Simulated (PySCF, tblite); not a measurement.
# C6H11BF2O: geometry, infrared bands and NMR shifts

Wanted: the infrared bands and NMR shifts of C6H11BF2O (`FCOB(F)C1CCCC1`), by calculation.

Computed with tblite 0.8.0 and PySCF 2.14.0, with density-fitted response routines of our own, on a single molecule in the gas phase. Atoms are numbered from 0 throughout.

### 1 The starting structure

21 atoms, charge 0, multiplicity 1; geometry from: force field or distance geometry start.

Bonds of the start (Å): F0–C1 1.38, C1–O2 1.39, O2–B3 1.45, B3–F4 1.47, B3–C5 1.58, C5–C6 1.49, C6–C7 1.49, C7–C8 1.51, C8–C9 1.49, C9–C5 1.49, C1–H10 1.11, C1–H11 1.10, C5–H12 1.12, C6–H13 1.11, C6–H14 1.10, C7–H15 1.11, C7–H16 1.10, C8–H17 1.10, C8–H18 1.11, C9–H19 1.12, C9–H20 1.10.

### 2 Relaxing the molecule with GFN2-xTB

The job: settings as JSON, then the geometry in Å.

```
{"job": {"kind": "relax", "xc": "GFN2-xTB", "basis": "xTB"}, "charge": 0, "multiplicity": 1}
F      3.197600    -0.499000    -0.563400
C      3.230600     0.726600     0.063100
O      1.914300     1.166800     0.128600
B      1.179700     0.166300     0.873800
F      1.641000    -0.201200     2.222800
C     -0.073300    -0.634700     0.347400
C     -1.256200    -0.440100     1.234200
C     -2.233300     0.373800     0.450300
C     -1.917300    -0.012300    -0.973400
C     -0.458300    -0.318000    -1.055700
H      3.655300     0.567000     1.074600
H      3.875500     1.460400    -0.433000
H      0.191700    -1.718100     0.412000
H     -0.942500     0.111300     2.144300
H     -1.670700    -1.399900     1.569100
H     -3.262700     0.095500     0.774500
H     -2.127500     1.452500     0.616100
H     -2.202600     0.814500    -1.639600
H     -2.529000    -0.906300    -1.199200
H     -0.361600    -1.268100    -1.634600
H      0.140600     0.479900    -1.530400
```

The run is started by

```sh
> OMP_NUM_THREADS=1 python probes_run.py task.json out
```

This one command runs all jobs of the session in turn.

Standard output:

```text
step      E/eV     max force
  0    -905.57235    3.128
  1    -906.03093    2.048
  2    -906.19252    0.910
  3    -906.24672    0.639
  4    -906.33044    0.451
  5    -906.35502    0.426
  6    -906.38807    0.335
  7    -906.40549    0.390
  8    -906.43325    0.518
  9    -906.46266    0.559
 10    -906.49629    0.449
 11    -906.52758    0.377
 12    -906.55850    0.416
 13    -906.59198    0.486
 14    -906.62660    0.441
 15    -906.65329    0.400
 16    -906.67197    0.364
 17    -906.68710    0.293
 18    -906.70158    0.312
 19    -906.71572    0.239
 20    -906.72796    0.226
 21    -906.73744    0.201
 22    -906.74472    0.226
 23    -906.75072    0.200
 24    -906.75548    0.269
 25    -906.76158    0.174
 26    -906.76893    0.164
 27    -906.77396    0.203
 28    -906.77828    0.164
 29    -906.78275    0.135
 30    -906.78726    0.160
 31    -906.79171    0.150
 32    -906.79603    0.144
 33    -906.80092    0.152
 34    -906.80675    0.184
 35    -906.81284    0.155
 36    -906.81793    0.143
 37    -906.82176    0.127
 38    -906.82383    0.300
 39    -906.82781    0.135
 40    -906.83090    0.091
 41    -906.83445    0.063
 42    -906.83524    0.061
 43    -906.83600    0.046
 44    -906.83643    0.044
 45    -906.83690    0.037
 46    -906.83727    0.041
 47    -906.83768    0.049
 48    -906.83818    0.048
 49    -906.83881    0.057
 50    -906.83948    0.066
 51    -906.84016    0.070
 52    -906.84092    0.066
 53    -906.84194    0.074
 54    -906.84325    0.077
 55    -906.84461    0.078
 56    -906.84570    0.067
 57    -906.84641    0.052
 58    -906.84692    0.042
 59    -906.84732    0.037
 60    -906.84760    0.035
 61    -906.84784    0.033
 62    -906.84808    0.031
 63    -906.84833    0.029
 64    -906.84854    0.037
 65    -906.84873    0.035
 66    -906.84891    0.027
 67    -906.84910    0.029
 68    -906.84926    0.029
 69    -906.84938    0.030
 70    -906.84948    0.024
 71    -906.84960    0.022
 72    -906.84974    0.024
 73    -906.84988    0.024
 74    -906.85002    0.025
 75    -906.85018    0.025
 76    -906.85038    0.031
 77    -906.85064    0.036
 78    -906.85095    0.046
 79    -906.85127    0.041
 80    -906.85156    0.037
 81    -906.85182    0.031
 82    -906.85204    0.038
 83    -906.85230    0.039
 84    -906.85255    0.041
 85    -906.85283    0.029
 86    -906.85306    0.027
 87    -906.85323    0.027
 88    -906.85334    0.031
 89    -906.85346    0.032
 90    -906.85359    0.026
 91    -906.85371    0.019
 92    -906.85379    0.018
 93    -906.85386    0.018
 94    -906.85392    0.017
 95    -906.85399    0.016
 96    -906.85408    0.022
 97    -906.85420    0.021
 98    -906.85430    0.024
 99    -906.85440    0.023
100    -906.85449    0.026
101    -906.85462    0.031
102    -906.85479    0.032
103    -906.85498    0.032
104    -906.85513    0.030
105    -906.85521    0.019
106    -906.85528    0.017
107    -906.85534    0.018
108    -906.85539    0.017
109    -906.85543    0.014
110    -906.85545    0.007
```

Along the way: (not every step is listed)

| step | energy from step 0 (eV) | largest force (eV/Å) |
| --- | --- | --- |
| 0 | 0.0000 | 3.1281 |
| 1 | -0.4586 | 2.0483 |
| 2 | -0.6202 | 0.9103 |
| 3 | -0.6744 | 0.6394 |
| 4 | -0.7581 | 0.4506 |
| 5 | -0.7827 | 0.4262 |
| 6 | -0.8157 | 0.3345 |
| 7 | -0.8331 | 0.3897 |
| 8 | -0.8609 | 0.5177 |
| 17 | -1.1147 | 0.2926 |
| 26 | -1.1966 | 0.1637 |
| 35 | -1.2405 | 0.1553 |
| 44 | -1.2641 | 0.0442 |
| 53 | -1.2696 | 0.0740 |
| 62 | -1.2757 | 0.0315 |
| 71 | -1.2772 | 0.0220 |
| 80 | -1.2792 | 0.0370 |
| 89 | -1.2811 | 0.0317 |
| 98 | -1.2819 | 0.0242 |
| 105 | -1.2829 | 0.0194 |
| 106 | -1.2829 | 0.0169 |
| 107 | -1.2830 | 0.0183 |
| 108 | -1.2830 | 0.0166 |
| 109 | -1.2831 | 0.0140 |
| 110 | -1.2831 | 0.0068 |

Distances of close pairs at the start and the end, largest changes first:

| bond | before (Å) | after (Å) | change (Å) |
| --- | --- | --- | --- |
| B3–F4 | 1.472 | 1.339 | -0.133 |
| O2–B3 | 1.448 | 1.345 | -0.102 |
| C5–C6 | 1.491 | 1.557 | +0.066 |
| C5–C9 | 1.489 | 1.543 | +0.054 |
| C6–C7 | 1.494 | 1.529 | +0.035 |
| C8–C9 | 1.493 | 1.526 | +0.033 |
| C9–H19 | 1.117 | 1.088 | -0.029 |
| C7–H15 | 1.115 | 1.089 | -0.025 |

The final coordinates are the input of the step that follows.

### 3 Vibrational analysis with GFN2-xTB

The job: settings as JSON, then the geometry in Å.

```
{"job": {"kind": "ir", "xc": "GFN2-xTB", "basis": "xTB"}, "charge": 0, "multiplicity": 1}
F      4.245077    -0.143504    -0.215596
C      3.360806     0.819583     0.177012
O      2.073782     0.408712    -0.111940
B      1.295296    -0.297590     0.727853
F      1.745308    -0.525880     1.968376
C     -0.145130    -0.810772     0.302005
C     -1.263101    -0.356319     1.285863
C     -2.210942     0.508437     0.454026
C     -2.107909    -0.090669    -0.943621
C     -0.609660    -0.339610    -1.092432
H      3.524937     0.978886     1.252076
H      3.585796     1.719529    -0.410013
H     -0.123576    -1.905306     0.311367
H     -0.860394     0.188721     2.138516
H     -1.794800    -1.226132     1.670789
H     -3.227126     0.497095     0.845926
H     -1.859049     1.540885     0.435876
H     -2.500158     0.569396    -1.715673
H     -2.653402    -1.034689    -0.983315
H     -0.380654    -1.073816    -1.862331
H     -0.104023     0.589987    -1.353149
```

Standard output:

```text
mode    cm-1     km/mol
  1      -4.2      0.10
  2      15.2      1.67
  3      35.5      3.49
  4      84.6      2.04
  5     123.6      2.73
  6     202.4      2.59
  7     233.0      9.90
  8     256.6      1.86
  9     361.1      3.20
 10     435.1      7.13
 11     510.2     19.01
 12     557.4     19.37
 13     594.6     12.38
 14     625.9     44.22
 15     723.2     15.56
 16     850.9      4.32
 17     877.2      1.36
 18     932.1      1.39
 19     960.5      3.40
 20     980.6      1.52
 21     995.3      8.68
 22    1014.8    189.80
 23    1058.0     11.37
 24    1064.2     26.91
 25    1083.1     12.79
 26    1086.6     21.97
 27    1103.7      8.33
 28    1132.1      6.53
 29    1163.7     32.71
 30    1183.9    216.82
 31    1211.8      2.11
 32    1220.6    110.41
 33    1225.9     12.53
 34    1250.2     68.06
 35    1261.0    246.51
 36    1270.9    172.17
 37    1299.2      7.19
 38    1315.2      1.11
 39    1323.5      0.78
 40    1325.7     12.15
 41    1335.7     29.15
 42    1429.2      1.87
 43    1485.1      0.15
 44    1488.4      0.37
 45    1498.6      0.65
 46    1507.1      0.12
 47    2903.7     27.54
 48    2923.0     21.10
 49    2931.6     21.60
 50    2977.6      0.22
 51    2985.0      3.01
 52    2994.9     22.84
 53    3002.9     64.70
 54    3006.5     79.92
 55    3010.7     66.49
 56    3013.2     58.26
 57    3018.9     54.38
```

The strongest bands and the atoms that carry them (share of the mass-weighted mode):

| cm⁻¹ | km/mol | atoms |
| --- | --- | --- |
| 1015 | 189.8 | C1 57 %, F0 37 % |
| 1184 | 216.8 | B3 45 %, F4 13 % |
| 1221 | 110.4 | H11 32 %, H10 16 % |
| 1250 | 68.1 | H12 36 %, B3 11 %, C5 10 % |
| 1261 | 246.5 | H12 23 %, B3 23 %, H10 14 %, O2 13 % |
| 1271 | 172.2 | B3 20 %, C5 16 %, H12 16 %, H19 13 % |
| 3006 | 79.9 | H15 33 %, H13 29 %, H20 18 % |
| 3011 | 66.5 | H17 47 %, H13 19 %, H14 13 %, H19 13 % |

### 4 Shielding tensors: PBE0/pcSseg-1

Same as in step 3 but for these lines:

```diff
@@ -1,2 +1,2 @@
-{"job": {"kind": "ir", "xc": "GFN2-xTB", "basis": "xTB"}, "charge": 0, "multiplicity": 1}
+{"job": {"kind": "nmr", "xc": "PBE0", "basis": "pcSseg-1"}, "charge": 0, "multiplicity": 1}
 F      4.245077    -0.143504    -0.215596
```

Level: GIAO PBE0/pcSseg-1 NMR shielding, non-relativistic, gas phase.

Standard output:

```text
coarse grid: 17680 points
cycle   1  E = -534.2827797085  dE =  1.325e+00  |g| = 8.602e-01  |ddm| = 3.946e+00
cycle   2  E = -534.1903917704  dE =  9.239e-02  |g| = 1.161e+00  |ddm| = 1.148e+00
cycle   3  E = -534.4158262674  dE = -2.254e-01  |g| = 5.389e-02  |ddm| = 6.569e-01
cycle   4  E = -534.4161866523  dE = -3.604e-04  |g| = 3.288e-02  |ddm| = 5.377e-02
cycle   5  E = -534.4163810397  dE = -1.944e-04  |g| = 9.234e-03  |ddm| = 2.556e-02
cycle   6  E = -534.4163951364  dE = -1.410e-05  |g| = 2.524e-03  |ddm| = 7.025e-03
cycle   7  E = -534.4163962326  dE = -1.096e-06  |g| = 4.024e-04  |ddm| = 1.755e-03
final grid: 171968 points
cycle   8  E = -534.4961955525  dE = -6.332e-05  |g| = 1.227e-02  |ddm| = 3.294e-02
cycle   9  E = -534.4961690583  dE =  2.649e-05  |g| = 1.706e-02  |ddm| = 1.934e-02
cycle  10  E = -534.4962269504  dE = -5.789e-05  |g| = 1.244e-03  |ddm| = 1.112e-02
cycle  11  E = -534.4962272396  dE = -2.892e-07  |g| = 4.190e-04  |ddm| = 1.081e-03
cycle  12  E = -534.4962272695  dE = -2.991e-08  |g| = 1.089e-04  |ddm| = 3.250e-04
cycle  13  E = -534.4962272713  dE = -1.804e-09  |g| = 2.892e-05  |ddm| = 7.834e-05
cycle  14  E = -534.4962272715  dE = -1.291e-10  |g| = 6.247e-06  |ddm| = 2.158e-05
converged SCF energy = -534.4962272715

GIAO shielding tensors (ppm)
atom      isotropic    diamagn.    paramagn.     s11        s22        s33       span
  0 F      333.344     469.564    -136.220    209.197    346.726    444.108    234.910
  1 C       87.188     233.562    -146.374     62.809     81.308    117.448     54.639
  2 O      164.874     398.212    -233.339     29.822    144.460    320.339    290.517
  3 B       69.007     196.126    -127.119     39.834     79.718     87.469     47.635
  4 F      263.402     469.904    -206.502     91.977    275.197    423.033    331.056
  5 C      161.778     254.129     -92.352    131.795    171.390    182.149     50.354
  6 C      157.224     248.063     -90.839    124.255    169.438    177.979     53.723
  7 C      155.731     249.019     -93.289    132.202    163.638    171.352     39.150
  8 C      154.876     249.385     -94.509    131.540    164.344    168.743     37.203
  9 C      156.043     246.753     -90.711    128.624    165.090    174.414     45.791
 10 H       25.384      26.230      -0.846     21.426     26.398     28.328      6.902
 11 H       25.954      25.956      -0.001     21.248     26.319     30.296      9.048
 12 H       30.083      33.069      -2.986     26.079     27.663     36.506     10.427
 13 H       29.919      31.638      -1.719     24.384     29.606     35.767     11.383
 14 H       29.858      31.166      -1.308     24.328     28.075     37.172     12.844
 15 H       29.911      29.433       0.478     24.931     27.124     37.677     12.746
 16 H       30.525      31.413      -0.888     26.287     28.158     37.129     10.841
 17 H       29.904      29.944      -0.040     25.079     27.031     37.600     12.521
 18 H       30.415      30.865      -0.451     25.874     27.827     37.543     11.668
 19 H       29.841      31.439      -1.598     24.844     27.945     36.733     11.889
 20 H       29.997      32.735      -2.737     23.750     30.215     36.027     12.278
```

Wall time 87 s (1 thread of Arm Neoverse N1, shared host); peak memory 0.93 GiB.

Shifts follow as δ = σ(reference) − σ, with reference shieldings (ppm) from runs at the same level and on the same kind of geometry: 1H TMS 31.72, 13C TMS 186.9, 19F CFCl3 170.9, 17O H2O 336.1, 11B BF3·OEt2 100.1. The references are single molecules in the gas phase, so shifts against H2O, NH3, PH3, H3PO4 or CFCl3 are not on the usual liquid scales and can be off by tens of ppm. Atoms listed in one row are averaged.

| atoms | environment | σ (ppm) | δ (ppm) | δ scaled to CDCl3 |
| --- | --- | --- | --- | --- |
| C1 | sp3 CH2 bonded to F and O | 87.2 | 99.7 | 95.4 |
| C7, C8 | sp3 CH2 in a ring | 155.3 | 31.6 | 28.9 |
| C6, C9 | sp3 CH2 in a ring | 156.6 | 30.3 | 27.6 |
| C5 | sp3 CH bonded to B | 161.8 | 25.1 | 22.6 |
| H10, H11 | hydrogen on an sp3 CH2 bonded to F and O | 25.67 | 6.05 | 5.81 |
| H14, H19 | hydrogen on an sp3 CH2 in a ring | 29.85 | 1.87 | 1.87 |
| H13, H20 | hydrogen on an sp3 CH2 in a ring | 29.96 | 1.76 | 1.76 |
| H12 | hydrogen on an sp3 CH bonded to B | 30.08 | 1.63 | 1.65 |
| H15, H18 | hydrogen on an sp3 CH2 in a ring | 30.16 | 1.55 | 1.57 |
| H16, H17 | hydrogen on an sp3 CH2 in a ring | 30.21 | 1.50 | 1.52 |
| F4 | fluorine bonded to B | 263.4 | -92.5 | – |
| F0 | fluorine on an sp3 carbon | 333.3 | -162.4 | – |
| O2 | oxygen bonded to C, B | 164.9 | 171.2 | – |
| B3 | boron bonded to C, F, O | 69.0 | 31.1 | – |

The scaled column applies a straight-line fit of computed shieldings to shifts measured in CDCl3, and one for carbons that bear F (root-mean-square error 0.16 ppm for H, 1.9 ppm for C).

Charges from the same density, by scheme (e):

| atoms | Mulliken | IAO | Hirshfeld | ESP fit |
| --- | --- | --- | --- | --- |
| F0 | -0.33 | -0.32 | -0.12 | -0.22 |
| C1 | 0.39 | 0.23 | 0.10 | 0.14 |
| O2 | -0.49 | -0.39 | -0.16 | -0.39 |
| B3 | 0.76 | 0.61 | 0.29 | 0.68 |
| F4 | -0.32 | -0.33 | -0.14 | -0.32 |
| C5 | -0.50 | -0.29 | -0.10 | -0.21 |
| C6, C9 | -0.19 | -0.25 | -0.07 | 0.00 |
| C7, C8 | -0.22 | -0.26 | -0.07 | 0.00 |

Mayer bond orders: F0–C1 0.92, C1–O2 0.94, O2–B3 1.16, B3–F4 1.06, B3–C5 0.93, C5–C6 1.01, C6–C7 1.04, C7–C8 1.03, C8–C9 1.04, C9–C5 1.01.

Ring of atoms C5, C6, C7, C8, C9: NICS(0) -6.1, NICS(1) -4.1, NICS(1)zz -4.2 ppm (means of both faces).

### 5 What came out

| quantity | value |
| --- | --- |
| strongest single infrared mode (GFN2-xTB) | 1261 cm⁻¹, 247 km/mol |
| zero-point energy (GFN2-xTB) | 106.4 kcal/mol |
| 13C shifts against TMS (PBE0/pcSseg-1, means over atoms taken as alike) | 99.7, 31.6, 30.3, 25.1 ppm |
| 1H shifts against TMS (PBE0/pcSseg-1, means over atoms taken as alike) | 6.05, 1.87, 1.76, 1.63, 1.55, 1.50 ppm |
| 19F shifts against CFCl3 (PBE0/pcSseg-1) | -92.5, -162.4 ppm |
| 17O shifts against H2O (PBE0/pcSseg-1) | 171.2 ppm |
| 11B shifts against BF3·OEt2 (PBE0/pcSseg-1) | 31.1 ppm |

What this shows: The optimisation took 110 steps and gained 1.283 eV; among the close pairs (by a distance rule), B3–F4 changed most, from 1.472 to 1.339 Å. The lowest mode is slightly imaginary (4i cm⁻¹), a soft motion within the noise of the Hessian, so the minimum is not strictly shown. The strongest single mode, at 1261 cm⁻¹, is carried by H12, B3, H10, O2. GFN2-xTB is a fitted tight-binding method: band positions and strengths are rough. Its intensities can rank the bands wrongly. H10, H11 (mean) (hydrogen on an sp3 CH2 bonded to F and O) lies farthest downfield among hydrogen, at 6.05 ppm; its carbon carries F and O, hence the downfield position. At PBE0/pcSseg-1: Shielding is most anisotropic at F4 (span 331 ppm, paramagnetic term -207 ppm).
